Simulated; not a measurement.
# C3H10O2Si: molecular dynamics, part 2 of 2

The plan is to follow the molecule's vibrations and see whether its bonds hold. The start is relaxed first. Runs: 211 steps of 0.25 fs at constant energy, with velocities drawn for 300 K; 250 steps of 0.5 fs at constant energy, with velocities drawn for 300 K. SMILES of the start: C[SiH2]C(O)CO.

RKS BLYP-D4/STO-3G. Earlier steps stand in the parts before.

**8. Run 2**

250 steps of 0.5 fs at constant energy, with velocities drawn for 300 K, starting from the last frame of an earlier run, with new velocities. H is given a mass of 2.014 u.

The input, input.yaml:

```yaml
crystal:
  periodic: [false, false, false]
  atoms:
    - { symbol: C, position_ang: [-0.228912, -1.78904, -0.870401] }
    - { symbol: Si, position_ang: [1.204507, -0.621736, -0.64111] }
    - { symbol: C, position_ang: [0.550567, 1.104951, -0.112048] }
    - { symbol: O, position_ang: [-0.457895, 1.684276, -1.019868] }
    - { symbol: C, position_ang: [-0.161968, 1.004538, 1.349245] }
    - { symbol: O, position_ang: [-1.666489, 1.018405, 1.088287] }
    - { symbol: H, position_ang: [-1.143403, -1.284788, -1.222805] }
    - { symbol: H, position_ang: [-0.014868, -2.660755, -1.551486] }
    - { symbol: H, position_ang: [-0.563531, -2.312448, 0.024404] }
    - { symbol: H, position_ang: [2.017068, -0.451354, -1.813262] }
    - { symbol: H, position_ang: [2.090312, -1.088042, 0.439255] }
    - { symbol: H, position_ang: [1.338936, 1.891041, -0.000576] }
    - { symbol: H, position_ang: [-1.313618, 1.568319, -0.425757] }
    - { symbol: H, position_ang: [0.107504, 0.088458, 1.918134] }
    - { symbol: H, position_ang: [-0.009897, 1.894939, 2.024306] }
    - { symbol: H, position_ang: [-1.902341, 0.028432, 0.855594] }
basis:
  gaussian: { orbitals: STO-3G }
hamiltonian:
  xc: blyp
  dispersion: d4
md:
  timestep: 0.5
  n_steps: 250
  ensemble: nve
  temperature: 300.0
  initial_velocities: maxwell_boltzmann
  seed: 194692
  masses: [{ species: H, mass: 2.014 }]
```

Command:

```
dft run input.yaml --threads 1 --pin off --max-ram 2048MiB --backend cpu --events-out ev --progress --plain --runs-dir out
```

What it wrote, shortened:

```text
Warning: RAYON_NUM_THREADS=1 ignored (pool sized by the plan → 1); use --threads N
[...]
Functional definition: BLYP
[...]
653 factors; integrals over basis functions are off by at most 1.0e-5 eV
[...]
mean field -15053.49557162 eV, -553.2057586313 hartree, gradient 1.6e-5 eV, S^2 0.000000; 0 other end points of the search recorded, 0 dependent functions left out
[...]
reference -15053.49585803 eV, -553.2057691567 hartree; 29, 29 occupied and 15, 15 virtual orbitals, 653 factors
md step     0: t =     0.00 fs  T =   300.0 K  F+E_penalty+E_count = -15054.24624927 eV  E_kin = 0.542892 eV  conserved = -15053.70335728 eV  (24 SCF iters)
[...]
md step    18: t =     9.00 fs  T =   203.0 K  F+E_penalty+E_count = -15054.06964437 eV  E_kin = 0.367397 eV  conserved = -15053.70224713 eV  (25 SCF iters)
[...]
md step    36: t =    18.00 fs  T =   170.3 K  F+E_penalty+E_count = -15054.00971109 eV  E_kin = 0.308137 eV  conserved = -15053.70157391 eV  (22 SCF iters)
[...]
md step    54: t =    27.00 fs  T =   216.6 K  F+E_penalty+E_count = -15054.09459492 eV  E_kin = 0.391976 eV  conserved = -15053.70261902 eV  (27 SCF iters)
[...]
md step    72: t =    36.00 fs  T =   214.3 K  F+E_penalty+E_count = -15054.09046629 eV  E_kin = 0.387857 eV  conserved = -15053.70260959 eV  (29 SCF iters)
md step    73: t =    36.50 fs  T =   207.7 K  F+E_penalty+E_count = -15054.07817469 eV  E_kin = 0.375811 eV  conserved = -15053.70236360 eV  (28 SCF iters)
```

**9. The log goes on: dynamics from the last frame of an earlier run**

The log, continued, shortened:

```text
md step    74: t =    37.00 fs  T =   201.1 K  F+E_penalty+E_count = -15054.06612081 eV  E_kin = 0.363964 eV  conserved = -15053.70215653 eV  (28 SCF iters)
[...]
md step    99: t =    49.50 fs  T =   223.1 K  F+E_penalty+E_count = -15054.10623135 eV  E_kin = 0.403699 eV  conserved = -15053.70253202 eV  (28 SCF iters)
[...]
md step   124: t =    62.00 fs  T =   209.2 K  F+E_penalty+E_count = -15054.08098149 eV  E_kin = 0.378542 eV  conserved = -15053.70243955 eV  (28 SCF iters)
[...]
md step   149: t =    74.50 fs  T =   211.6 K  F+E_penalty+E_count = -15054.08523234 eV  E_kin = 0.382997 eV  conserved = -15053.70223549 eV  (27 SCF iters)
[...]
md step   173: t =    86.50 fs  T =   213.9 K  F+E_penalty+E_count = -15054.08957037 eV  E_kin = 0.387107 eV  conserved = -15053.70246338 eV  (27 SCF iters)
md step   174: t =    87.00 fs  T =   209.4 K  F+E_penalty+E_count = -15054.08141687 eV  E_kin = 0.378960 eV  conserved = -15053.70245654 eV  (27 SCF iters)
```

**10. The output, continued: dynamics from the last frame of an earlier run**

The log, continued, shortened:

```text
md step   175: t =    87.50 fs  T =   204.5 K  F+E_penalty+E_count = -15054.07248822 eV  E_kin = 0.370051 eV  conserved = -15053.70243705 eV  (27 SCF iters)
[...]
md step   194: t =    97.00 fs  T =   179.4 K  F+E_penalty+E_count = -15054.02681773 eV  E_kin = 0.324730 eV  conserved = -15053.70208773 eV  (27 SCF iters)
[...]
md step   213: t =   106.50 fs  T =   239.4 K  F+E_penalty+E_count = -15054.13570247 eV  E_kin = 0.433176 eV  conserved = -15053.70252665 eV  (28 SCF iters)
[...]
md step   232: t =   116.00 fs  T =   249.7 K  F+E_penalty+E_count = -15054.15491496 eV  E_kin = 0.451904 eV  conserved = -15053.70301085 eV  (27 SCF iters)
[...]
md step   249: t =   124.50 fs  T =   261.7 K  F+E_penalty+E_count = -15054.17604313 eV  E_kin = 0.473672 eV  conserved = -15053.70237127 eV  (28 SCF iters)
[...]
Atom 6 at    -1.195085    -1.384119    -1.214446 Å, force     1.127109    -0.694237     1.079716 eV/Å
Atom 7 at    -0.052461    -2.753580    -1.302370 Å, force     0.226537    -0.548451     0.010170 eV/Å
Atom 8 at    -0.459138    -2.129887     0.368554 Å, force    -0.252261     0.002488    -0.981019 eV/Å
Atom 9 at     1.721789    -0.394169    -2.070023 Å, force    -0.021593    -0.011236    -0.068311 eV/Å
Atom 10 at     2.233285    -1.136728     0.140056 Å, force    -0.059544     0.059469    -0.234604 eV/Å
Atom 11 at     1.492385     1.755095     0.198616 Å, force    -0.502355    -0.605286    -0.370320 eV/Å
Atom 12 at    -1.290420     1.627914    -0.477349 Å, force     1.095756    -0.113098    -0.036558 eV/Å
Atom 13 at     0.147890     0.208141     2.115067 Å, force    -0.773665     1.060779    -0.948144 eV/Å
Atom 14 at    -0.230625     2.053688     1.925686 Å, force     0.346684    -1.085637    -0.671199 eV/Å
Atom 15 at    -1.737310    -0.078777     0.667594 Å, force    -0.036333    -0.325646    -0.066333 eV/Å
Dipole moment:     0.027665    -0.390867     0.253772 e Å
```

Run time: 13 min. Hardware: 1 thread of Intel Xeon Platinum 8375C at 2.90GHz (Ice Lake), shared host; peak memory 0.22 GiB.

**11. The trajectory**

One step in 18; energies are changes from step 0:

```csv
time (fs),T (K),potential energy change (meV/atom),total energy change (meV/atom)
0.0,300,0.0,0.00
9.0,203,11.0,0.07
18.0,170,14.8,0.11
27.0,217,9.5,0.05
36.0,214,9.7,0.05
45.0,261,4.5,0.06
54.0,168,15.0,0.07
63.0,223,8.8,0.05
72.0,230,7.9,0.05
81.0,238,7.1,0.07
90.0,188,12.8,0.07
99.0,210,10.3,0.06
108.0,251,5.6,0.03
117.0,246,6.1,0.04
125.0,246,6.2,0.08
```

time (fs), T (K) and a bar:
```
      0.0        300 ##############################
      5.5        241 ##################
     11.0        158 
     16.5        185 ######
     21.5        239 #################
     27.0        217 ############
     32.5        180 #####
     38.0        195 ########
     43.5        264 ######################
     49.0        234 ################
     54.5        172 ###
     60.0        184 #####
     65.0        222 ##############
     70.5        223 ##############
     76.0        213 ############
     81.5        233 ################
     87.0        209 ###########
     92.5        201 #########
     98.0        193 #######
    103.5        228 ###############
    108.5        247 ###################
    114.0        207 ##########
    119.5        241 ##################
    125.0        246 ##################
```

Maxima of the velocity power spectrum (cm⁻¹, relative height; resolution about 530 cm⁻¹): 1130 (100), 2400 (67).

**12. Snapshots as a file**

Extended XYZ, with forces in eV/Å:

```xyz
16
time_fs=21.0 T=242 dE=0.1050
C    -0.241   -1.782   -0.837   -0.965    0.204    1.378
Si    1.255   -0.631   -0.611   -0.796    0.271   -1.165
C     0.533    1.143   -0.101   -0.119   -1.427   -0.303
O    -0.501    1.698   -1.013   -0.230    0.143    0.134
C    -0.182    0.982    1.330   -0.360   -0.076   -0.080
O    -1.672    1.012    1.056   -0.024    0.828    0.362
H    -1.142   -1.163   -1.055    0.352    0.046   -0.460
H    -0.086   -2.461   -1.686   -0.112   -0.347    0.025
H    -0.588   -2.346    0.081    0.814    0.022   -0.712
H     1.837   -0.617   -1.968    0.107    0.225    0.543
H     2.251   -1.121    0.328   -0.010   -0.050    0.150
H     1.460    1.762   -0.019   -0.338    0.725    0.104
H    -1.407    1.592   -0.364    1.572   -0.057   -0.274
H     0.044    0.040    1.883    0.308   -0.028    0.048
H     0.057    1.856    1.969   -0.236    0.177    0.280
H    -1.843    0.059    0.706    0.036   -0.654   -0.031
16
time_fs=41.5 T=242 dE=0.1056
C    -0.283   -1.767   -0.769    0.982    1.279   -1.591
Si    1.241   -0.617   -0.658   -0.081    0.482   -0.972
C     0.539    1.094   -0.104    0.684    0.993    0.910
O    -0.439    1.682   -1.046    0.720   -0.149   -0.692
C    -0.230    0.950    1.356    1.478    0.887    0.546
O    -1.679    1.004    1.058   -0.454   -1.748   -0.241
H    -1.166   -1.120   -0.977   -0.005   -0.404    0.415
H    -0.156   -2.398   -1.679   -0.237   -0.336    0.712
H    -0.347   -2.320    0.164   -0.553   -0.640    0.250
H     1.980   -0.474   -1.950   -0.519   -0.192    0.696
H     2.153   -1.148    0.324    0.279   -0.083    0.295
H     1.359    1.888    0.067   -0.309   -0.939   -0.156
H    -1.254    1.661   -0.403   -1.071   -0.193    0.611
H     0.145    0.037    1.950   -0.698    0.782   -0.478
H    -0.052    1.898    1.975    0.069   -0.907   -0.441
H    -1.820   -0.020    0.774   -0.285    1.169    0.137
16
time_fs=62.5 T=217 dE=0.1519
C    -0.282   -1.748   -0.768    0.694   -1.319    0.269
Si    1.207   -0.567   -0.692    0.611   -1.030   -0.319
C     0.604    1.077   -0.035   -1.485    1.016   -0.610
O    -0.370    1.654   -1.061   -0.504   -0.517    1.193
C    -0.214    0.990    1.348   -0.892   -0.365   -1.085
O    -1.718    0.971    1.060    1.109    1.481   -0.154
H    -1.221   -1.208   -0.901   -0.594    0.289    0.330
H    -0.305   -2.546   -1.544    0.517    0.520   -0.211
H    -0.263   -2.356    0.179   -0.532    0.744   -0.305
H     1.965   -0.412   -1.945   -0.385   -0.014    0.272
H     2.104   -1.117    0.307    0.247   -0.186    0.013
H     1.415    1.808    0.106    0.638    0.312    0.105
H    -1.242    1.413   -0.440    0.174    0.631   -0.727
H     0.052    0.103    1.902    0.389   -1.244    0.912
H    -0.052    1.854    1.982    0.171    1.097    0.543
H    -1.852    0.001    0.792   -0.158   -1.414   -0.226
16
time_fs=83.5 T=226 dE=0.1354
C    -0.256   -1.748   -0.735   -1.995   -0.498   -0.217
Si    1.206   -0.599   -0.683    0.132    0.746    1.063
C     0.551    1.139   -0.005    1.931   -0.751   -1.042
O    -0.371    1.671   -1.046   -0.072    0.231    0.597
C    -0.227    0.994    1.375    0.546   -0.172    1.759
O    -1.657    0.952    0.976   -1.509   -0.430    0.197
H    -1.257   -1.228   -0.926    1.289   -0.332   -0.106
H    -0.116   -2.483   -1.541   -0.098    0.005   -0.465
H    -0.467   -2.393    0.133    0.425    0.232    0.572
H     1.645   -0.421   -2.039    0.255    0.106   -0.419
H     2.306   -1.210    0.095   -0.327    0.219   -0.176
H     1.457    1.829    0.115   -0.702   -0.298    0.074
H    -1.255    1.544   -0.454   -0.138   -0.157   -0.139
H     0.056    0.084    2.052   -0.188    1.178   -1.077
H    -0.090    1.952    2.012   -0.310   -1.038   -0.671
H    -1.919   -0.078    0.884    0.760    0.959    0.049
16
time_fs=104.0 T=222 dE=0.1424
C    -0.277   -1.823   -0.741    1.795    0.135    0.291
Si    1.200   -0.605   -0.673   -0.048   -0.400    0.276
C     0.594    1.125   -0.050   -0.890   -1.079    1.297
O    -0.357    1.721   -0.969    0.115    0.728   -1.420
C    -0.233    1.022    1.366   -0.572    0.561   -1.957
O    -1.702    0.945    0.977    0.722   -0.117    0.145
H    -1.130   -1.236   -0.998   -1.331    0.697   -0.947
H    -0.065   -2.581   -1.538   -0.492    0.084    0.777
H    -0.528   -2.234    0.246    0.276   -0.776    0.055
H     1.518   -0.355   -2.035    0.398    0.043   -0.865
H     2.416   -1.168   -0.038   -0.540    0.178    0.000
H     1.464    1.781    0.109    0.510    0.552    0.037
H    -1.261    1.448   -0.485   -0.115   -0.053    0.530
H     0.049    0.186    1.975    0.479   -1.391    1.088
H    -0.137    1.943    1.916    0.201    1.240    0.830
H    -1.725   -0.068    0.765   -0.508   -0.403   -0.137
16
time_fs=125.0 T=246 dE=0.0996
C    -0.268   -1.860   -0.712   -0.794    1.663   -0.150
Si    1.184   -0.602   -0.737   -0.171   -0.697    0.550
C     0.601    1.065   -0.012   -0.980    2.137   -0.034
O    -0.339    1.812   -0.997    0.111   -0.656    0.838
C    -0.241    1.036    1.380    0.271   -0.317    0.927
O    -1.702    0.903    1.002    0.413    0.131    0.155
H    -1.195   -1.384   -1.214    1.127   -0.694    1.080
H    -0.052   -2.754   -1.302    0.227   -0.548    0.010
H    -0.459   -2.130    0.369   -0.252    0.003   -0.981
H     1.722   -0.394   -2.070   -0.022   -0.011   -0.068
H     2.233   -1.137    0.140   -0.059    0.059   -0.235
H     1.492    1.755    0.199   -0.502   -0.605   -0.370
H    -1.290    1.628   -0.477    1.096   -0.113   -0.037
H     0.148    0.208    2.115   -0.774    1.061   -0.948
H    -0.231    2.054    1.926    0.347   -1.086   -0.671
H    -1.737   -0.079    0.668   -0.036   -0.326   -0.066
```

Reading of run 2. The temperature starts at 300 K and averages 223 K in the second half, where it ranges from 174 to 305 K. The total energy strays from its start by at most 0.11 meV/atom, 0.5 % of the mean kinetic energy, so a step of 0.5 fs is short enough over this time. The bonding pattern survives the run.

**13. Summary of results**

This closing draws on all 2 parts.

| quantity | value |
| --- | --- |
| relaxation of the start | 34 moves, 1.175 eV lower |
| run 1: length | 211 steps of 0.25 fs |
| run 1: temperature, first and last step | 300 and 161 K |
| run 1: temperature, second half | mean 146 K, from 101 to 182 K |
| run 1: potential energy, second half | +17 meV/atom from this run's first step |
| run 1: largest change of the total energy | 0.04 meV/atom |
| run 1: bonds formed or broken | 0 |
| run 2: length | 250 steps of 0.5 fs |
| run 2: temperature, first and last step | 300 and 246 K |
| run 2: temperature, second half | mean 223 K, from 174 to 305 K |
| run 2: potential energy, second half | +9 meV/atom from this run's first step |
| run 2: largest change of the total energy | 0.11 meV/atom |
| run 2: bonds formed or broken | 0 |

Mean temperatures of the second halves: 146 K, 223 K. No bond formed or broke in any run. Averages from a run of 125 fs with 16 atoms are rough. The nuclei move classically, without zero-point motion, which matters most for hydrogen. In so small a basis the energies are only a sketch.
